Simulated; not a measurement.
# Hf2Br3: one candidate structure, part 2 of 3

Aim: relax Hf2Br3 from this start, corundum type (R-3c, No. 167), and see where it ends.

DFT PBE, scalar-relativistic, plane waves, PAW. The steps go on from the part before.

**4. Relaxing cell and atoms**

The input, input.yaml:

```yaml
crystal:
  lattice:
    - [2.9765164124, 1.718492552, 7.6228957268]
    - [-2.9765164124, 1.718492552, 7.6228957268]
    - [0.0, -3.4369851039, 7.6228957268]
  atoms:
    - { symbol: Hf, position: [0.3311041833, 0.3311041833, 0.3311041833] }
    - { symbol: Hf, position: [0.1688958167, 0.1688958167, 0.1688958167] }
    - { symbol: Hf, position: [0.6688958167, 0.6688958167, 0.6688958167] }
    - { symbol: Hf, position: [0.8311041833, 0.8311041833, 0.8311041833] }
    - { symbol: Br, position: [0.5908562136, 0.9091437864, 0.25] }
    - { symbol: Br, position: [0.25, 0.5908562136, 0.9091437864] }
    - { symbol: Br, position: [0.9091437864, 0.25, 0.5908562136] }
    - { symbol: Br, position: [0.4091437864, 0.0908562136, 0.75] }
    - { symbol: Br, position: [0.75, 0.4091437864, 0.0908562136] }
    - { symbol: Br, position: [0.0908562136, 0.75, 0.4091437864] }
basis:
  ecutwfc: 420
kpoints:
  mp_grid: { grid: [6, 6, 6] }
hamiltonian:
  xc: pbe
scf:
  occupations: { method: gaussian, width: 0.1 }
output:
  forces: true
  stress: true
  eigenvalues: true
relax:
  adjacent_minimum: "off"
  f_tol: 0.01
  max_steps: 80
  cell: { stress_tol: 0.05 }
```

The run is started by

```bash
dft run input.yaml --threads 1 --pin off --max-ram 2560MiB --backend cpu --events-out ev --progress --plain --runs-dir out
```

The program printed:

```text
Warning: RAYON_NUM_THREADS=1 ignored (pool sized by the plan → 1); use --threads N
Engine: dft, aarch64-unknown-linux-gnu
Pseudopotentials: kind: paw
Pseudopotential: Hf, paw, valence charge 26, recommended cutoff 420 eV (normal), Hf.paw
Pseudopotential: Br, paw, valence charge 7, recommended cutoff 420 eV (normal), Br.paw
Functional definition: PBE
  parameter kappa = 0.804
  parameter beta = 0.06672455060314922
  exchange = pbe_x(kappa = kappa, mu = beta*pi^2/3)
  correlation = pbe_c(beta = beta)
Crystal: 10 atoms, lattice volume = 233.952 Å³
Basis set: ecut = 420 eV, 4537 PW (Γ), exchange–correlation on 120×120×120 points (8 copies of the dense FFT grid, shifted against one another)
Bands: 88, of which v1, the nominal top of the filled ones, is band 73 counted from 1 (72 counted from 0)
Symmetry: 12 space group operations
Space group: R-3c (ITA 167), of the structure as read, at distance tolerance 6.2e-5 Å
k-points: 32 of 216
Non-local potential: Hf, projectors of the file, l = 0: 3, l = 1: 2, l = 2: 2, l = 3: 3
Non-local potential: Br, projectors of the file, l = 0: 2, l = 1: 2, l = 2: 2
PAW form: soft (Blöchl's): semilocal exchange-correlation on the pseudo side does not see the compensation charge
PAW one-centre angular grid: Hf, 590 points (default); XC on 64 Gauss nodes
PAW one-centre angular grid: Br, 110 points (default); XC on 64 Gauss nodes
Initial density: superposition of atomic densities (neutral atoms: chi_scale 0, normalization atom), corrected by the library's trained network
Initial wavefunctions: pseudopotential atomic-orbital guess
Functional: x = pbe(κ = 0.804, μ = 0.2195149727645171), c = pbe(β = 0.06672455060314922)
SCF iter   1: F=—  HF=-79588.977669 eV  |F-HF|=—  |Δ(HF+E_count)|=         —  Δρ=5.53e-3  dr2=7.44e-2  ethr=1.77e-3  ⟨swp⟩=6.7  Hψ=10653  notcnv=0
preconditioner: auto → LDOS  [metal: Δε(μ)=0.023 eV  Ē_g=12.175 eV  σ=0.100 eV  W_gap=0.13  n_scr=72 (ndim 8)  ℏωp=25.9 eV  f_vac=0.049  D(μ)=5.30/eV (n_scr^D=28)  β→1.0]
SCF iter   2: F=—  HF=-79588.973608 eV  |F-HF|=—  |Δ(HF+E_count)|=   4.06e-3  Δρ=2.43e-3  dr2=1.50e-2  ethr=5.10e-5  ⟨swp⟩=2.1  Hψ=5826  notcnv=0  defer=227
SCF iter   3: F=—  HF=-79588.969890 eV  |F-HF|=—  |Δ(HF+E_count)|=   3.72e-3  Δρ=6.94e-4  dr2=1.65e-3  ethr=1.03e-5  ⟨swp⟩=2.0  Hψ=4926  notcnv=0  defer=227
SCF iter   4: F=—  HF=-79588.969227 eV  |F-HF|=—  |Δ(HF+E_count)|=   6.62e-4  Δρ=2.69e-4  dr2=1.11e-4  ethr=1.13e-6  ⟨swp⟩=2.3  Hψ=4923  notcnv=0  defer=227
SCF iter   5: F=—  HF=-79588.969175 eV  |F-HF|=—  |Δ(HF+E_count)|=   5.28e-5  Δρ=9.03e-5  dr2=1.98e-5  ethr=7.57e-8  ⟨swp⟩=3.0  Hψ=5413  notcnv=0  defer=227
SCF iter   6: F=—  HF=-79588.969390 eV  |F-HF|=—  |Δ(HF+E_count)|=   2.15e-4  Δρ=3.37e-5  dr2=2.53e-6  ethr=1.35e-8  ⟨swp⟩=2.0  Hψ=4872  notcnv=0  defer=150
SCF iter   7: F=—  HF=-79588.969390 eV  |F-HF|=—  |Δ(HF+E_count)|=   6.47e-7  Δρ=9.21e-6  dr2=1.93e-7  ethr=1.73e-9  ⟨swp⟩=2.2  Hψ=4790  notcnv=0  defer=150
SCF iter   8: F=-79588.969390 eV  HF=-79588.969390 eV  |F-HF|=2.60e-9  |Δ(HF+E_count)|=   7.94e-8  Δρ=2.15e-6  dr2=9.23e-9  ethr=6.85e-11  ⟨swp⟩=10.2  Hψ=12079  notcnv=0
SCF 1 converged in 8 iterations: F = -79588.969390 eV  dr2 = 9.23e-9
relax step   1: F+E_penalty+E_count = -79588.96939028 eV  Δ(F+E_penalty+E_count) = +0.000e0 eV  max|allowed force component| = 2.265e-2 eV/Å  Δτ_max = 0.0000 Å  P = +0.015 GPa  Ω = 233.952 Å³  (8 SCF iters, dr2 threshold 1.00e-7 eV, accepted)
Crystal: 10 atoms, lattice volume = 234.387 Å³
Basis set: ecut = 420 eV, 4543 PW (Γ), exchange–correlation on 120×120×120 points (8 copies of the dense FFT grid, shifted against one another)
Initial density: handed on by an earlier stage of this run
Initial wavefunctions: those handed on with the density
iter 1 solved again at ethr=7.09e-6 eV; its pass at ethr=3.10e-3 eV (dr2=1.03e-2 eV) is discarded
SCF iter   1: F=—  HF=-79588.970298 eV  |F-HF|=—  |Δ(HF+E_count)|=         —  Δρ=1.69e-3  dr2=1.00e-2  ethr=7.09e-6  ⟨swp⟩=2.2  Hψ=10679  notcnv=0
preconditioner: auto → LDOS  [metal: Δε(μ)=0.026 eV  Ē_g=12.190 eV  σ=0.100 eV  W_gap=0.14  n_scr=72 (ndim 8)  ℏωp=25.9 eV  f_vac=0.048  D(μ)=5.33/eV (n_scr^D=28)  β→1.0]
SCF iter   2: F=—  HF=-79588.970636 eV  |F-HF|=—  |Δ(HF+E_count)|=   3.38e-4  Δρ=1.41e-3  dr2=1.05e-2  ethr=6.86e-6  ⟨swp⟩=2.3  Hψ=5512  notcnv=0
SCF iter   3: F=—  HF=-79588.967291 eV  |F-HF|=—  |Δ(HF+E_count)|=   3.35e-3  Δρ=1.56e-4  dr2=2.35e-5  ethr=6.86e-6  ⟨swp⟩=2.0  Hψ=5025  notcnv=0
SCF iter   4: F=—  HF=-79588.967489 eV  |F-HF|=—  |Δ(HF+E_count)|=   1.98e-4  Δρ=3.40e-5  dr2=2.57e-6  ethr=1.61e-8  ⟨swp⟩=2.2  Hψ=5051  notcnv=0
SCF iter   5: F=—  HF=-79588.967489 eV  |F-HF|=—  |Δ(HF+E_count)|=   8.45e-8  Δρ=1.00e-5  dr2=1.82e-7  ethr=1.76e-9  ⟨swp⟩=2.0  Hψ=5025  notcnv=0
SCF iter   6: F=-79588.967489 eV  HF=-79588.967489 eV  |F-HF|=4.20e-8  |Δ(HF+E_count)|=   6.92e-8  Δρ=3.18e-6  dr2=3.04e-8  ethr=2.20e-11  ⟨swp⟩=7.2  Hψ=13251  notcnv=0
SCF 2 converged in 6 iterations: F = -79588.967489 eV  dr2 = 3.04e-8
relax step   2: F+E_penalty+E_count = -79588.96748865 eV  Δ(F+E_penalty+E_count) = +1.902e-3 eV  max|allowed force component| = 6.688e-2 eV/Å  Δτ_max = 0.0153 Å  P = +0.045 GPa  Ω = 234.387 Å³  energy of the carried Pulay correction = -5.702e-5 eV  (6 SCF iters, dr2 threshold 3.21e-8 eV, rejected (line search))
Crystal: 10 atoms, lattice volume = 234.010 Å³
iter 1 solved again at ethr=3.59e-6 eV; its pass at ethr=3.10e-3 eV (dr2=5.25e-3 eV) is discarded
SCF iter   1: F=—  HF=-79588.971173 eV  |F-HF|=—  |Δ(HF+E_count)|=         —  Δρ=1.23e-3  dr2=5.05e-3  ethr=3.59e-6  ⟨swp⟩=2.2  Hψ=10138  notcnv=0
preconditioner: auto → LDOS  [metal: Δε(μ)=0.026 eV  Ē_g=12.190 eV  σ=0.100 eV  W_gap=0.14  n_scr=72 (ndim 8)  ℏωp=25.9 eV  f_vac=0.047  D(μ)=5.36/eV (n_scr^D=28)  β→1.0]
SCF iter   2: F=—  HF=-79588.971354 eV  |F-HF|=—  |Δ(HF+E_count)|=   1.82e-4  Δρ=1.01e-3  dr2=5.33e-3  ethr=3.46e-6  ⟨swp⟩=2.5  Hψ=5421  notcnv=0
SCF iter   3: F=—  HF=-79588.969663 eV  |F-HF|=—  |Δ(HF+E_count)|=   1.69e-3  Δρ=1.12e-4  dr2=1.15e-5  ethr=3.46e-6  ⟨swp⟩=2.0  Hψ=5026  notcnv=0
SCF iter   4: F=—  HF=-79588.969861 eV  |F-HF|=—  |Δ(HF+E_count)|=   1.98e-4  Δρ=2.32e-5  dr2=1.31e-6  ethr=7.90e-9  ⟨swp⟩=2.2  Hψ=5047  notcnv=0
SCF iter   5: F=—  HF=-79588.969861 eV  |F-HF|=—  |Δ(HF+E_count)|=   2.92e-8  Δρ=8.45e-6  dr2=1.06e-7  ethr=8.97e-10  ⟨swp⟩=2.0  Hψ=5157  notcnv=0
SCF iter   6: F=—  HF=-79588.969861 eV  |F-HF|=—  |Δ(HF+E_count)|=   1.39e-8  Δρ=3.99e-6  dr2=4.05e-8  ethr=7.24e-11  ⟨swp⟩=2.0  Hψ=5153  notcnv=0
SCF iter   7: F=—  HF=-79588.969861 eV  |F-HF|=—  |Δ(HF+E_count)|=   1.33e-8  Δρ=1.44e-6  dr2=5.76e-9  ethr=2.78e-11  ⟨swp⟩=2.0  Hψ=5153  notcnv=0
SCF iter   8: F=—  HF=-79588.969861 eV  |F-HF|=—  |Δ(HF+E_count)|=  8.00e-10  Δρ=3.41e-7  dr2=2.93e-10  ethr=3.94e-12  ⟨swp⟩=2.5  Hψ=4911  notcnv=0
SCF iter   9: F=-79588.969861 eV  HF=-79588.969861 eV  |F-HF|=1.46e-11  |Δ(HF+E_count)|=  8.73e-11  Δρ=4.90e-8  dr2=4.07e-12  ethr=1.00e-12  ⟨swp⟩=5.2  Hψ=11243  notcnv=0
SCF 3 converged in 9 iterations: F = -79588.969861 eV  dr2 = 4.07e-12
relax step   3: F+E_penalty+E_count = -79588.96986132 eV  Δ(F+E_penalty+E_count) = -4.710e-4 eV  max|allowed force component| = 2.107e-3 eV/Å  Δτ_max = 0.0043 Å  P = +0.045 GPa  Ω = 234.010 Å³  energy of the carried Pulay correction = -7.545e-6 eV  (9 SCF iters, accepted)
Crystal: 10 atoms, lattice volume = 234.196 Å³
iter 1 solved again at ethr=3.49e-8 eV; its pass at ethr=3.10e-3 eV (dr2=5.10e-5 eV) is discarded
SCF iter   1: F=—  HF=-79588.969667 eV  |F-HF|=—  |Δ(HF+E_count)|=         —  Δρ=8.35e-5  dr2=4.64e-5  ethr=3.49e-8  ⟨swp⟩=2.0  Hψ=12004  notcnv=0
preconditioner: auto → LDOS  [metal: Δε(μ)=0.025 eV  Ē_g=12.188 eV  σ=0.100 eV  W_gap=0.14  n_scr=72 (ndim 8)  ℏωp=25.9 eV  f_vac=0.048  D(μ)=5.37/eV (n_scr^D=28)  β→1.0]
SCF iter   2: F=—  HF=-79588.969695 eV  |F-HF|=—  |Δ(HF+E_count)|=   2.81e-5  Δρ=5.41e-5  dr2=1.15e-5  ethr=3.18e-8  ⟨swp⟩=2.0  Hψ=4621  notcnv=0
SCF iter   3: F=—  HF=-79588.969860 eV  |F-HF|=—  |Δ(HF+E_count)|=   1.65e-4  Δρ=1.62e-5  dr2=1.26e-6  ethr=7.88e-9  ⟨swp⟩=2.3  Hψ=4983  notcnv=0
SCF iter   4: F=—  HF=-79588.969859 eV  |F-HF|=—  |Δ(HF+E_count)|=   3.12e-7  Δρ=5.82e-6  dr2=9.07e-8  ethr=8.64e-10  ⟨swp⟩=2.5  Hψ=5041  notcnv=0
SCF iter   5: F=-79588.969859 eV  HF=-79588.969859 eV  |F-HF|=6.55e-9  |Δ(HF+E_count)|=   2.10e-8  Δρ=1.77e-6  dr2=7.84e-9  ethr=6.39e-12  ⟨swp⟩=3.6  Hψ=12446  notcnv=0
SCF 4 converged in 5 iterations: F = -79588.969859 eV  dr2 = 7.84e-9
relax step   4: F+E_penalty+E_count = -79588.96985925 eV  Δ(F+E_penalty+E_count) = +2.072e-6 eV  max|allowed force component| = 1.627e-3 eV/Å  Δτ_max = 0.0004 Å  P = -0.008 GPa  Ω = 234.196 Å³  energy of the carried Pulay correction = -3.201e-5 eV  (5 SCF iters, dr2 threshold 9.33e-9 eV, accepted)
Initial wavefunctions: pseudopotential atomic-orbital guess (no wavefunctions were taken with the density)
iter 1 solved again at ethr=1.48e-7 eV; its pass at ethr=3.10e-3 eV (dr2=2.16e-4 eV) is discarded
SCF iter   1: F=—  HF=-79588.969678 eV  |F-HF|=—  |Δ(HF+E_count)|=         —  Δρ=2.47e-6  dr2=1.18e-8  ethr=1.48e-7  ⟨swp⟩=4.8  Hψ=19384  notcnv=0
eigensolver tolerance schedule: the retry pair's looser diagonalisation over-reported the residual by 18343.48 of it (diagonalisation noise at 7.01 of the residual, at the tolerance the schedule requests for it); recorded, not acted on — ethr = c·dr2/N_el stays at c = 1.0e-1
preconditioner: auto → LDOS  [metal: Δε(μ)=0.026 eV  Ē_g=12.188 eV  σ=0.100 eV  W_gap=0.14  n_scr=72 (ndim 8)  ℏωp=25.9 eV  f_vac=0.048  D(μ)=5.37/eV (n_scr^D=28)  β→1.0]
SCF iter   2: F=—  HF=-79588.969887 eV  |F-HF|=—  |Δ(HF+E_count)|=   2.08e-4  Δρ=2.79e-6  dr2=1.41e-8  ethr=8.06e-12  ⟨swp⟩=4.2  Hψ=8830  notcnv=0
SCF iter   3: F=—  HF=-79588.969887 eV  |F-HF|=—  |Δ(HF+E_count)|=   2.04e-8  Δρ=6.15e-7  dr2=7.90e-10  ethr=8.06e-12  ⟨swp⟩=2.0  Hψ=5169  notcnv=0
SCF iter   4: F=-79588.969887 eV  HF=-79588.969887 eV  |F-HF|=1.46e-11  |Δ(HF+E_count)|=  3.93e-10  Δρ=1.46e-7  dr2=5.65e-11  ethr=1.00e-12  ⟨swp⟩=6.1  Hψ=14293  notcnv=0
SCF 5 converged in 4 iterations: F = -79588.969887 eV  dr2 = 5.65e-11
relax step   5: F+E_penalty+E_count = -79588.96988677 eV  Δ(F+E_penalty+E_count) = -2.752e-5 eV  max|allowed force component| = 1.621e-3 eV/Å  Δτ_max = 0.0000 Å  P = -0.008 GPa  Ω = 234.196 Å³  stress off target by 1.34e-2 GPa  SCF on the basis re-selected at this cell (its energy is not comparable with the rows above)  (4 SCF iters)
basis re-selected at this cell: Δ(F+E_penalty+E_count) = -2.752e-5 eV, ΔP = +0.000 GPa vs the last step (what re-selecting the basis moved, of the pressure what is left beyond the Pulay correction that the steps carried, after the strain that the cell walked since its last selection, with what the two solves' SCF thresholds leave and, on support functions, any second-order correction that the steps lacked; it is no measure of the basis error at this ecutwfc). This SCF's stress stands 1.34e-2 GPa from its target on what of the cell is left free (relax.cell.stress_tol is 5.00e-2 GPa) and its largest allowed force component is 1.62e-3 eV/Å (relax.f_tol is 1.00e-2 eV/Å): within both
SCF converged after 4 iterations
Free energy (F): -79588.969887 eV
Harris-Foulkes:  -79588.969887 eV  (|F-HF|=1.46e-11)
Internal energy: -79588.943040 eV  (E = F + TS)
E sigma→0 (E₀):  -79588.956463 eV
Entropy (-TS):   -0.026847 eV (-2.685 meV/atom)
Fermi energy:    12.976372 eV
--- Per-component energies (eV) ---
  E_band       = -517.463696
  E_kinetic    = 2500.400004
  E_local      = -28784.749665  (includes V_loc(G=0)·N_el)
  E_nonlocal   = -4560.093417
  E_hartree    = 13185.327513
  E_xc         = -2784.729482
  E_vxc        = -1685.194923  (∫ρ·V_xc dr)
  E_paw        = -41182.798155  (= ΣΔE_a)
  E_vpaw       = 5641.518739  (= ΣTr[D̂ρ^β])
  E_aug_tail   = -0.000006  (compensation charges beyond the density's cutoff)
  E_ewald      = -17962.299833
  E_smearing   = -0.026847  (= −TS)
  E_closure    = 0.000000  (closes the sum)
  Σ components = -79588.969887   (vs F -79588.969887, Δ=0.00e0)
--- Forces (eV/Å), atoms counted from 1 ---
  atom   1  Hf     0.00000000    -0.00000000    -0.00044741
  atom   2  Hf    -0.00000000     0.00000000     0.00044741
  atom   3  Hf    -0.00000000     0.00000000     0.00044741
  atom   4  Hf     0.00000000    -0.00000000    -0.00044741
  atom   5  Br     0.00162139    -0.00000000     0.00000000
  atom   6  Br    -0.00081069     0.00140416    -0.00000000
  atom   7  Br    -0.00081069    -0.00140416     0.00000000
  atom   8  Br    -0.00162139     0.00000000    -0.00000000
  atom   9  Br     0.00081069    -0.00140416     0.00000000
  atom  10  Br     0.00081069     0.00140416    -0.00000000
  max |Σ_I F_I| component: 7.05e-18 eV/Å
--- Stress (GPa, compression-positive) ---
       -0.013433      -0.000000       0.000000
       -0.000000      -0.013433       0.000000
        0.000000       0.000000       0.002847
  P = ⅓ Tr σ = -0.0080 GPa (-0.080 kbar)
--- Band table (eV; the first three rows and the last of 32) ---
  k-point 0: bands = ["-49.8819", "-49.8806", "-49.8717", "-49.8706", "-18.8189", "-18.7580", "-18.7429", "-18.7064", "-18.5706", "-18.5706", "-18.5581", "-18.5581", "-18.4287", "-18.4287", "-18.4242", "-18.4242", "-5.3750", "-4.8653", "-4.2822", "-4.2822", "-4.1665", "-4.1665", "0.1090", "0.1098", "0.1098", "0.1102", "0.1102", "0.1162", "0.1233", "0.1255", "0.1255", "0.1286", "0.1286", "0.1288", "0.1355", "0.1355", "0.1359", "0.1359", "0.1388", "0.1388", "0.1459", "0.1459", "0.1729", "0.1741", "0.1842", "0.1858", "0.1979", "0.1979", "0.2026", "0.2035", "4.5202", "5.4503", "5.7554", "5.7554", "6.2250", "6.2250", "6.2735", "6.4611", "6.4716", "6.7594", "6.7594", "7.0743", "7.0743", "7.5481", "9.0517", "9.0517", "9.5409", "9.5409", "10.8482", "12.7222", "12.7222", "12.9527", "12.9527", "13.6775", "13.6775", "13.7842", "14.1521", "14.2780", "14.2780", "15.1712", "15.3304", "15.3304", "15.5938", "15.6433", "15.6433", "16.4543", "16.6880", "16.7083"]
  k-point 1: bands = ["-49.8812", "-49.8800", "-49.8723", "-49.8712", "-18.8146", "-18.7622", "-18.7405", "-18.7090", "-18.5724", "-18.5650", "-18.5610", "-18.5515", "-18.4361", "-18.4309", "-18.4249", "-18.4218", "-5.2892", "-4.8312", "-4.3149", "-4.3107", "-4.2190", "-4.2128", "0.1094", "0.1103", "0.1106", "0.1115", "0.1117", "0.1164", "0.1227", "0.1239", "0.1240", "0.1274", "0.1282", "0.1283", "0.1342", "0.1343", "0.1361", "0.1367", "0.1391", "0.1394", "0.1443", "0.1445", "0.1746", "0.1757", "0.1854", "0.1868", "0.1966", "0.1966", "0.2017", "0.2024", "4.6502", "5.2260", "5.6535", "5.6994", "5.8888", "6.4040", "6.5006", "6.6862", "6.8236", "6.9577", "7.0404", "7.0710", "7.1332", "7.5791", "8.7146", "8.8535", "8.9766", "9.3698", "11.0443", "12.6232", "12.6705", "12.8306", "12.8663", "13.6123", "13.7806", "14.0184", "14.2244", "14.4809", "14.7009", "14.8521", "15.3006", "15.3428", "15.4433", "15.5233", "15.7591", "16.2365", "16.3789", "16.7058"]
  k-point 2: bands = ["-49.8796", "-49.8786", "-49.8738", "-49.8728", "-18.8030", "-18.7730", "-18.7342", "-18.7162", "-18.5756", "-18.5702", "-18.5465", "-18.5362", "-18.4535", "-18.4470", "-18.4185", "-18.4169", "-5.0549", "-4.7320", "-4.4484", "-4.4150", "-4.3172", "-4.2930", "0.1110", "0.1126", "0.1130", "0.1140", "0.1146", "0.1177", "0.1206", "0.1209", "0.1212", "0.1242", "0.1258", "0.1261", "0.1330", "0.1331", "0.1349", "0.1350", "0.1404", "0.1406", "0.1425", "0.1425", "0.1788", "0.1796", "0.1883", "0.1893", "0.1932", "0.1934", "0.1994", "0.1994", "4.9464", "5.1790", "5.2786", "5.8603", "6.0615", "6.3667", "6.5824", "6.7992", "6.8843", "6.9315", "7.3947", "7.4643", "7.7209", "7.7368", "8.0504", "8.1561", "8.7205", "8.9610", "11.5257", "12.3234", "12.4695", "12.6790", "12.8505", "13.1291", "13.9906", "14.3312", "14.4591", "14.6939", "14.8333", "15.1110", "15.1472", "15.2519", "15.3538", "15.5057", "15.5637", "15.8888", "16.2852", "16.3947"]
  k-point 31: bands = ["-49.8813", "-49.8813", "-49.8711", "-49.8711", "-18.7926", "-18.7926", "-18.7206", "-18.7206", "-18.5645", "-18.5645", "-18.5645", "-18.5645", "-18.4263", "-18.4263", "-18.4263", "-18.4263", "-5.1305", "-5.1305", "-4.2251", "-4.2251", "-4.2251", "-4.2251", "0.1111", "0.1111", "0.1142", "0.1142", "0.1142", "0.1142", "0.1226", "0.1226", "0.1226", "0.1226", "0.1264", "0.1264", "0.1381", "0.1381", "0.1381", "0.1381", "0.1397", "0.1397", "0.1397", "0.1397", "0.1735", "0.1735", "0.1847", "0.1847", "0.1979", "0.1979", "0.2030", "0.2030", "5.3292", "5.3292", "5.9819", "5.9819", "5.9826", "5.9826", "5.9826", "5.9826", "6.7997", "6.7997", "6.9416", "6.9416", "6.9416", "6.9416", "9.1932", "9.1932", "9.1932", "9.1932", "12.6796", "12.6796", "13.0760", "13.0760", "13.0760", "13.0760", "14.0498", "14.0498", "14.0498", "14.0498", "14.9842", "14.9842", "15.4144", "15.4144", "15.4165", "15.4165", "15.4165", "15.4165", "16.4198", "16.4198"]
--- Relaxed structure (4 steps of the walk, 3 accepted, 1 SCFs on fresh bases) ---
  F+E_penalty+E_count = -79588.96988677 eV   max|allowed force component| = 1.621e-3 eV/Å   (the final SCF, on the basis selected at the relaxed cell)
  cell:  # Å, volume = 234.1964 Å³
    - [2.974677892957447, 1.7174310822681158, 7.640288149108174]
    - [-2.974677892957447, 1.7174310822681158, 7.640288149108174]
    - [-2.942718891490342e-34, -3.4348621644861166, 7.6402881491194385]
  atoms:
    - { symbol: Hf, position: [0.3311977621718265, 0.3311977621718265, 0.33119776217182656] }
    - { symbol: Hf, position: [0.16880223782817358, 0.16880223782817358, 0.1688022378281736] }
    - { symbol: Hf, position: [0.6688022378281735, 0.6688022378281735, 0.6688022378281736] }
    - { symbol: Hf, position: [0.8311977621718267, 0.8311977621718267, 0.8311977621718267] }
    - { symbol: Br, position: [0.5900781573584977, 0.9099218426415026, 0.2500000000000001] }
    - { symbol: Br, position: [0.25000000000000006, 0.5900781573584977, 0.9099218426415026] }
    - { symbol: Br, position: [0.9099218426415024, 0.2500000000000001, 0.5900781573584977] }
    - { symbol: Br, position: [0.40992184264150244, 0.09007815735849761, 0.7500000000000001] }
    - { symbol: Br, position: [0.75, 0.40992184264150244, 0.09007815735849778] }
    - { symbol: Br, position: [0.09007815735849778, 0.7500000000000001, 0.40992184264150255] }
```

Wall time 5.2 min (1 thread of Arm Neoverse V1, shared host); peak memory 0.85 GiB.

Relaxation path:

| step | energy from step 1 (eV/cell) | largest force component (eV/Å) | pressure (GPa) | volume (Å³) |
| --- | --- | --- | --- | --- |
| 1 | 0.0000 | 0.0226 | 0.01 | 233.95 |
| 2 | 0.0019 | 0.0669 | 0.05 | 234.39 |
| 3 | -0.0005 | 0.0021 | 0.05 | 234.01 |
| 4 | -0.0005 | 0.0016 | -0.01 | 234.20 |
| 5 | -0.0005 | 0.0016 | -0.01 | 234.20 |

Step 1 is the start. Step 5 repeats the geometry before it on a plane-wave basis chosen anew for that cell, so its energy need not be comparable with the rows above. Step 2 was tried and not accepted.

Lengths and angles in the start's conventional setting:

|  | before | after | change |
| --- | --- | --- | --- |
| a (Å) | 5.953 | 5.949 | -0.1 % |
| b (Å) | 5.953 | 5.949 | -0.1 % |
| c (Å) | 22.869 | 22.921 | +0.2 % |
| volume (Å³/atom) | 23.40 | 23.42 | +0.1 % |
| shortest distance (Å) | 2.749 | 2.749 | 0.0 % |
| space group (0.01 Å) | R-3c | R-3c | same |

Forces and stress were held to the start's 12 operations: a distortion of lower symmetry was not tested.

(Continued in part 3 of 3.)
